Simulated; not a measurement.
# CrN: the cost of one run

Program: an electronic-structure code. Level of theory: DFT PBE, scalar-relativistic, plane waves, PAW. These are calculated values, not measurements.

**1. The starting structure**

The structure is tetragonal, space group P4/mmm (No. 123). The conventional cell has a = 2.622 Å, b = 2.622 Å, c = 3.327 Å, α = 90.00°, β = 90.00°, γ = 90.00°. Cr (site symmetry 4/mmm) has 8 N at 2.49 Å and 4 Cr at 2.62 Å as nearest neighbours. N (site symmetry 4/mmm) is surrounded by 8 Cr at 2.49 Å.

Structure file:

```xyz
2
Lattice="2.6217 0.0000 0.0000 0.0000 2.6217 0.0000 0.0000 0.0000 3.3273" Properties=species:S:1:pos:R:3 pbc="T T T"
Cr    0.0000    0.0000    0.0000
N     1.3109    1.3109    1.6636
```

Recipe of the guess: species swapped into a database cell of MgSn (P4/mmm, No. 123), with Cr on the Mg sites and N on the Sn sites. Its size is a rough estimate.

**2. The guess as it stands, on a coarse mesh**

input.yaml

```yaml
crystal:
  lattice:
    - [2.62172662, 0.0, 0.0]
    - [0.0, 2.62172662, 0.0]
    - [0.0, 0.0, 3.32725619]
  atoms:
    - { symbol: Cr, position: [0.0, 0.0, 0.0], spin: 3.0 }
    - { symbol: "N", position: [0.5, 0.5, 0.5] }
basis:
  ecutwfc: 420
kpoints:
  mp_grid: { grid: [6, 6, 6] }
hamiltonian:
  xc: pbe
scf:
  occupations: { method: gaussian, width: 0.1 }
  lower_state_search: "off"
output:
  forces: true
  stress: true
  eigenvalues: true
  populations: true
magnetization:
  spin_polarized: true
```

Command:

```sh
$ dft run input.yaml --threads 1 --pin off --max-ram 2560MiB --backend cpu --events-out ev --progress --plain --runs-dir out
```

What time and memory should one allow on 1 thread of Intel Xeon Platinum 8259CL at 2.50GHz (Skylake/Cascade Lake), shared host?

About 3.4 s, with a peak of 0.34 GiB.
